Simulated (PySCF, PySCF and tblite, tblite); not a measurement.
# C9H13N: conformers and averaged spectra

Which conformers does C9H13N (`CC(C)(C)c1ccncc1`) populate, and what do their averaged NMR parameters look like?

Computed with tblite 0.8.0 (tight binding) and PySCF 2.14.0 (DFT, with response routines of our own); each step states its level. Atoms count from 0 throughout.

## (1) The molecule as given

23 atoms, charge 0, multiplicity 1; geometry from: MMFF94s geometry.

Bonds of the start (Å): C0–C1 1.55, C0–H10 1.11, C0–H11 1.10, C0–H12 1.08, C1–C2 1.53, C1–C3 1.54, C1–C4 1.54, C2–H13 1.10, C2–H14 1.08, C2–H15 1.10, C3–H16 1.09, C3–H17 1.08, C3–H18 1.11, C4–C5 1.39, C4–C9 1.41, C5–C6 1.40, C5–H19 1.08, C6–H20 1.09, C6–N7 1.35, C8–C9 1.40, C8–H21 1.09, C9–H22 1.08, N7–C8 1.34.

## (2) GFN2-xTB relaxation, conformer 1

What the job is given:

```
{"job": {"xc": "GFN2-xTB", "basis": "xTB", "kind": "relax"}, "charge": 0, "multiplicity": 1}
C     -1.314600    -1.603500     0.658200
C     -0.911700    -0.248500     0.018000
C     -1.147600    -0.366200    -1.488500
C     -1.832400     0.841300     0.608200
C      0.559500     0.121000     0.291600
C      1.431300    -0.684800     1.019600
C      2.751700    -0.270900     1.206600
N      3.267900     0.878400     0.726900
C      2.421200     1.642800     0.015000
C      1.083700     1.319300    -0.222200
H     -2.378800    -1.828100     0.448500
H     -1.210200    -1.591900     1.750700
H     -0.735400    -2.431300     0.271600
H     -0.984100     0.587800    -2.011400
H     -0.496800    -1.098400    -1.946200
H     -2.192700    -0.661800    -1.689600
H     -2.886200     0.576300     0.479900
H     -1.678500     1.804200     0.143700
H     -1.659300     0.961600     1.698300
H      1.135000    -1.625800     1.465500
H      3.444100    -0.877400     1.783600
H      2.842200     2.569800    -0.370700
H      0.487000     2.013300    -0.796800
```

The run is started by

```console
$ OMP_NUM_THREADS=1 python ens_run.py task.json out
```

This one command runs the whole study; its stages follow in the order run.

Output:

```text
step      E/eV     max force
  0    -784.05852    1.576
  1    -784.12199    0.370
  2    -784.13385    0.245
  3    -784.14625    0.196
  4    -784.15197    0.179
  5    -784.15668    0.191
  6    -784.15955    0.156
  7    -784.16249    0.125
  8    -784.16451    0.122
  9    -784.16576    0.083
 10    -784.16648    0.053
 11    -784.16694    0.044
 12    -784.16728    0.043
 13    -784.16764    0.043
 14    -784.16807    0.053
 15    -784.16845    0.046
 16    -784.16868    0.034
 17    -784.16868    0.034
 18    -784.16876    0.028
 19    -784.16891    0.024
 20    -784.16897    0.023
 21    -784.16907    0.023
 22    -784.16911    0.016
 23    -784.16914    0.012
 24    -784.16917    0.012
 25    -784.16919    0.012
 26    -784.16922    0.010
 27    -784.16924    0.010
 28    -784.16926    0.010
 29    -784.16928    0.010
 30    -784.16930    0.008
 31    -784.16931    0.007
 32    -784.16932    0.009
 33    -784.16934    0.008
 34    -784.16935    0.008
 35    -784.16936    0.008
 36    -784.16936    0.006
 37    -784.16937    0.006
 38    -784.16938    0.006
 39    -784.16938    0.006
 40    -784.16939    0.005
 41    -784.16940    0.007
 42    -784.16941    0.007
 43    -784.16942    0.007
 44    -784.16943    0.007
 45    -784.16943    0.007
 46    -784.16944    0.007
 47    -784.16945    0.006
 48    -784.16945    0.005
 49    -784.16945    0.003
```

Relaxing gained 0.111 eV and moved the atoms by 0.04 Å on average (rms).

## (3) Shieldings, conformer 1: mPW1PW91/pcSseg-1 in chloroform

What the job is given:

```
{"job": {"xc": "mPW1PW91", "basis": "pcSseg-1", "solvent": "chloroform", "kind": "nmr", "pop": true}, "charge": 0, "multiplicity": 1}
C     -1.301252    -1.592781     0.664641
C     -0.913446    -0.255291     0.029403
C     -1.137589    -0.355523    -1.485926
C     -1.812831     0.839852     0.619569
C      0.537331     0.111932     0.285935
C      1.413452    -0.682909     1.017233
C      2.722837    -0.263336     1.198599
N      3.207987     0.865076     0.714373
C      2.381250     1.626908     0.017838
C      1.058168     1.301551    -0.221627
H     -2.346685    -1.805261     0.450471
H     -1.179343    -1.563215     1.745113
H     -0.703645    -2.406488     0.259851
H     -0.935998     0.590828    -1.980403
H     -0.482207    -1.111154    -1.914636
H     -2.168278    -0.635325    -1.692716
H     -2.859376     0.587326     0.463394
H     -1.622165     1.803329     0.154766
H     -1.637048     0.936151     1.689208
H      1.101287    -1.619451     1.448341
H      3.421392    -0.867012     1.764249
H      2.805220     2.545652    -0.367166
H      0.446183     1.976124    -0.800001
```

Output:

```text
coarse grid: 18896 points
cycle   1  E = -405.2789799412  dE =  1.484e+00  |g| = 4.660e-01  |ddm| = 4.416e+00
cycle   2  E = -405.2778946745  dE =  1.085e-03  |g| = 4.938e-01  |ddm| = 9.982e-01
cycle   3  E = -405.3368176166  dE = -5.892e-02  |g| = 6.188e-02  |ddm| = 4.825e-01
cycle   4  E = -405.3373468663  dE = -5.292e-04  |g| = 3.639e-02  |ddm| = 7.042e-02
cycle   5  E = -405.3376156664  dE = -2.688e-04  |g| = 8.205e-03  |ddm| = 4.042e-02
cycle   6  E = -405.3376299863  dE = -1.432e-05  |g| = 3.625e-03  |ddm| = 1.236e-02
cycle   7  E = -405.3376332557  dE = -3.269e-06  |g| = 6.183e-04  |ddm| = 3.561e-03
final grid: 181704 points
cycle   8  E = -405.4005023736  dE = -9.497e-05  |g| = 7.473e-03  |ddm| = 8.447e-02
cycle   9  E = -405.4005013426  dE =  1.031e-06  |g| = 7.919e-03  |ddm| = 1.565e-02
cycle  10  E = -405.4005167423  dE = -1.540e-05  |g| = 8.736e-04  |ddm| = 7.465e-03
cycle  11  E = -405.4005168743  dE = -1.320e-07  |g| = 4.527e-04  |ddm| = 1.215e-03
cycle  12  E = -405.4005169168  dE = -4.246e-08  |g| = 1.246e-04  |ddm| = 5.737e-04
cycle  13  E = -405.4005169206  dE = -3.839e-09  |g| = 3.274e-05  |ddm| = 1.553e-04
cycle  14  E = -405.4005169208  dE = -2.444e-10  |g| = 9.057e-06  |ddm| = 3.711e-05
converged SCF energy = -405.4005169208

GIAO shielding tensors (ppm)
atom      isotropic    diamagn.    paramagn.     s11        s22        s33       span
  0 C      157.155     249.263     -92.108    145.333    145.434    180.697     35.364
  1 C      148.923     241.818     -92.895    141.320    148.042    157.407     16.088
  2 C      152.493     248.964     -96.471    131.429    144.330    181.719     50.290
  3 C      152.504     248.545     -96.041    131.437    144.348    181.727     50.291
  4 C       18.302     262.580    -244.278    -71.340    -46.037    172.283    243.623
  5 C       61.272     253.283    -192.010    -46.814     54.942    175.688    222.502
  6 C       30.105     250.927    -220.822    -78.896     24.643    144.568    223.465
  7 N      -72.838     335.606    -408.444   -362.726   -163.417    307.630    670.357
  8 C       30.900     251.213    -220.313    -78.850     26.710    144.841    223.691
  9 C       57.594     255.390    -197.796    -53.704     50.418    176.066    229.770
 10 H       30.532      31.418      -0.887     26.267     29.097     36.232      9.964
 11 H       30.171      32.329      -2.158     26.192     27.967     36.354     10.162
 12 H       30.170      32.432      -2.262     26.189     27.966     36.355     10.166
 13 H       30.114      32.606      -2.492     25.200     29.298     35.843     10.643
 14 H       30.615      32.102      -1.487     27.161     28.353     36.332      9.171
 15 H       30.492      31.932      -1.439     26.389     28.262     36.826     10.437
 16 H       30.493      31.590      -1.097     26.386     28.267     36.825     10.439
 17 H       30.112      32.270      -2.158     25.199     29.293     35.844     10.645
 18 H       30.617      31.715      -1.099     27.167     28.350     36.333      9.166
 19 H       24.259      35.028     -10.770     19.965     21.752     31.059     11.094
 20 H       22.879      28.809      -5.931     18.502     22.777     27.357      8.855
 21 H       22.859      29.307      -6.448     18.525     22.676     27.376      8.851
 22 H       24.007      35.049     -11.042     20.435     20.651     30.935     10.499
```

Run time: 63 s. Hardware: 1 thread of Arm Neoverse V1, shared host; peak memory 1.2 GiB.

This run: HOMO -7.48 eV, LUMO -0.64 eV; dipole 3.64 D.

Orbitals, density, ELF and potential are computed afterwards from the orbital file.

Frontier orbitals at mPW1PW91/pcSseg-1, with the share of their density that lies nearest to each atom:

```tsv
orbital	energy (eV)	lies on
HOMO	-7.48	N7 62 %; 4 C atoms about 6 % each
LUMO	-0.64	C4 27 %; N7 23 %; C6 14 %
```

ELF in a plane through or near 13 of the atoms.

Ten even steps from '0' (0.00) to '9' (1.00):
```
0000000000000000000000000000
0000000000000000000000000000
0000000000000000000000000000
0000035200057100000000000000
0000899920499800121000000000
0001999950699902553466100000
0000289856569604416999700000
0000026229275204356999800000
0014447427448536976999400000
0068973740261290352000000000
0068984741272381241000000000
0014446328428523530000000000
0000026229155300100000000000
0000289956589800000000000000
0000899950599900000000000000
0000799920399900000000000000
0000025200035200000000000000
0000000000000000000000000000
0000000000000000000000000000
0000000000000000000000000000
```
The map spans 11.9 Å across and 9.6 Å up, centred on the molecule. Atoms in the plane (x, y in Å): C0 (1.6, 1.4), C1 (1.0, 0.0), C4 (-0.6, 0.0), C5 (-1.3, 1.2), C6 (-2.7, 1.1), N7 (-3.4, 0.0), C8 (-2.7, -1.1), C9 (-1.3, -1.1), H10 (2.7, 1.3), H19 (-0.8, 2.2), H20 (-3.3, 2.0), H21 (-3.2, -2.0), H22 (-0.8, -2.1).

log10 of the density (e/Å³) in the same plane.

Ten even steps from '0' (-4.0) to '9' (1.6):
```
0000000000000000000000000000
0000000000000000000000000000
0000111111122212222110000000
0001233332334333333221000000
0012355544556544554433200000
0013467665677645666554310000
0013467777777656787765320000
0123467887897656797775420000
0134567777777666777665320000
0245689766678877876543210000
0245679766678877875443210000
0134567777777666665443210000
0123457897797655555443210000
0013467776777644544332100000
0013456655667644433221000000
0012345544455533332210000000
0001233322333322111000000000
0000011111122110000000000000
0000000000000000000000000000
0000000000000000000000000000
```
The map spans 11.9 Å across and 9.6 Å up, centred on the molecule. Atoms in the plane (x, y in Å): C0 (1.6, 1.4), C1 (1.0, 0.0), C4 (-0.6, 0.0), C5 (-1.3, 1.2), C6 (-2.7, 1.1), N7 (-3.4, 0.0), C8 (-2.7, -1.1), C9 (-1.3, -1.1), H10 (2.7, 1.3), H19 (-0.8, 2.2), H20 (-3.3, 2.0), H21 (-3.2, -2.0), H22 (-0.8, -2.1).

On the surface of density 0.002 e/bohr³ the electrostatic potential runs from -2.12 V near N7 to 1.08 V near H22.

## (4) Single-point energy, conformer 1: PBE0/def2-SVP in chloroform

Changed since step 3:

```diff
@@ -1,2 +1,2 @@
-{"job": {"xc": "mPW1PW91", "basis": "pcSseg-1", "solvent": "chloroform", "kind": "nmr", "pop": true}, "charge": 0, "multiplicity": 1}
+{"job": {"xc": "PBE0", "basis": "def2-SVP", "solvent": "chloroform", "kind": "sp"}, "charge": 0, "multiplicity": 1}
 C     -1.301252    -1.592781     0.664641
```

Output:

```text
coarse grid: 18896 points
cycle   1  E = -404.6554856372  dE =  1.404e+00  |g| = 4.317e-01  |ddm| = 5.118e+00
cycle   2  E = -404.6555495661  dE = -6.393e-05  |g| = 4.549e-01  |ddm| = 1.029e+00
cycle   3  E = -404.7068020898  dE = -5.125e-02  |g| = 5.689e-02  |ddm| = 5.013e-01
cycle   4  E = -404.7072624643  dE = -4.604e-04  |g| = 3.466e-02  |ddm| = 7.329e-02
cycle   5  E = -404.7075172274  dE = -2.548e-04  |g| = 7.580e-03  |ddm| = 3.841e-02
cycle   6  E = -404.7075304662  dE = -1.324e-05  |g| = 3.138e-03  |ddm| = 1.251e-02
cycle   7  E = -404.7075329717  dE = -2.505e-06  |g| = 5.751e-04  |ddm| = 3.637e-03
final grid: 181704 points
cycle   8  E = -404.7663598393  dE = -8.116e-05  |g| = 9.327e-03  |ddm| = 7.583e-02
cycle   9  E = -404.7663589494  dE =  8.900e-07  |g| = 9.655e-03  |ddm| = 2.209e-02
cycle  10  E = -404.7663833090  dE = -2.436e-05  |g| = 8.744e-04  |ddm| = 1.129e-02
cycle  11  E = -404.7663834798  dE = -1.708e-07  |g| = 3.020e-04  |ddm| = 1.197e-03
cycle  12  E = -404.7663834980  dE = -1.820e-08  |g| = 8.977e-05  |ddm| = 3.578e-04
cycle  13  E = -404.7663834998  dE = -1.747e-09  |g| = 3.461e-05  |ddm| = 1.292e-04
cycle  14  E = -404.7663835001  dE = -2.669e-10  |g| = 1.026e-05  |ddm| = 4.571e-05
converged SCF energy = -404.7663835001
```

It took 19 s on 1 thread of Arm Neoverse V1, shared host; peak memory 0.88 GiB.

In short: HOMO -7.26 eV, LUMO -0.50 eV; dipole 3.44 D.

## (5) The ensemble: properties at mPW1PW91/pcSseg-1 in chloroform

What the job is given:

```
{"job": {"study": "conf", "smiles": "CC(C)(C)c1ccncc1", "search": {"seed": 9672, "n_embed": 60, "ff_keep": 14, "window": 3.0, "nmax": 9, "temps": [220, 260, 298.15, 340, 380], "t_ref": 298.15, "order": 0.002}, "level": {"nmr": {"xc": "mPW1PW91", "basis": "pcSseg-1", "solvent": "chloroform"}, "sp": {"xc": "PBE0", "basis": "def2-SVP", "solvent": "chloroform"}}, "kind": "conf"}, "charge": 0, "multiplicity": 1}
C     -1.301252    -1.592781     0.664641
C     -0.913446    -0.255291     0.029403
C     -1.137589    -0.355523    -1.485926
C     -1.812831     0.839852     0.619569
C      0.537331     0.111932     0.285935
C      1.413452    -0.682909     1.017233
C      2.722837    -0.263336     1.198599
N      3.207987     0.865076     0.714373
C      2.381250     1.626908     0.017838
C      1.058168     1.301551    -0.221627
H     -2.346685    -1.805261     0.450471
H     -1.179343    -1.563215     1.745113
H     -0.703645    -2.406488     0.259851
H     -0.935998     0.590828    -1.980403
H     -0.482207    -1.111154    -1.914636
H     -2.168278    -0.635325    -1.692716
H     -2.859376     0.587326     0.463394
H     -1.622165     1.803329     0.154766
H     -1.637048     0.936151     1.689208
H      1.101287    -1.619451     1.448341
H      3.421392    -0.867012     1.764249
H      2.805220     2.545652    -0.367166
H      0.446183     1.976124    -0.800001
```

Output:

```text
conformer  sym    E(xTB)   E(DFT)   G(298.15 K)  weight  dipole/D
    1     Cs      0.000    0.000    0.000   1.0000    3.444

mean shielding (ppm) by class
class atoms           220 K      260 K   298.15 K      340 K      380 K
  0 C  0,2,3         154.05     154.05     154.05     154.05     154.05
  1 C  1            148.923    148.923    148.923    148.923    148.923
  2 C  4             18.302     18.302     18.302     18.302     18.302
  3 C  5,9           59.433     59.433     59.433     59.433     59.433
  4 C  6,8           30.503     30.503     30.503     30.503     30.503
  5 N  7            -72.838    -72.838    -72.838    -72.838    -72.838
  6 H  10,11,12      30.368     30.368     30.368     30.368     30.368
  7 H  19,22         24.133     24.133     24.133     24.133     24.133
  8 H  20,21         22.869     22.869     22.869     22.869     22.869
```

The search (ETKDG and KDG, MMFF94s, GFN2-xTB) embedded 60 structures, kept 1 distinct ones after the force field and 1 after xTB; 1 within 3.0 kcal/mol was carried on. Energies: PBE0/def2-SVP in chloroform with D3(BJ).

Conformer by conformer (298 K):

```tsv
no.	group	mirror pair	ΔE xTB	ΔE DFT	ΔG	weight (%)	μ (D)	C0–C1–C4–C5 (°)	A, B, C (GHz)
1	Cs	no	0.00	0.00	0.00	100.0	3.44	0	2.65, 0.96, 0.83
```

Energies in kcal/mol. ΔG holds xTB vibrations and rotation, symmetry numbers and mirror pairs.

Shifts against references run at the same level ($^{13}$C TMS 186.7, $^{1}$H TMS 31.75 ppm of shielding), by class of atoms, at 298 K:

```tsv
atoms	environment	average
C4	substituted aromatic carbon	168.4
C6, C8	aromatic CH next to a ring nitrogen	156.2
C5, C9	aromatic CH	127.3
C1	quaternary sp3 carbon on an aromatic ring	37.8
C0, C2, C3	methyl carbon	32.7
H20, H21	hydrogen on an aromatic CH next to a ring nitrogen	8.88
H19, H22	hydrogen on an aromatic CH	7.61
H10, H11, H12 and 6 more	hydrogen on a methyl carbon	1.38
N7	pyridine-type ring nitrogen	-72.8 (σ)
```

Effective distances for nuclear Overhauser effects, ⟨r⁻⁶⟩^(−1/6) over all pairs of two classes (Å): H19···H20 2.76; H10···H19 2.88.

## (6) Summary of results

```
                                                  quantity                                                 value
                                                conformers  1; the first in weight is no. 1 (Cs), 100 % at 298 K
                                   root-mean-square dipole                                                3.44 D
averaged $^{13}$C shifts (mPW1PW91/pcSseg-1 in chloroform)                   168.4, 156.2, 127.3, 37.8, 32.7 ppm
 averaged $^{1}$H shifts (mPW1PW91/pcSseg-1 in chloroform)                                  8.88, 7.61, 1.38 ppm
```

**Reading.** The search found one conformer in the window, so the averages are its own values.
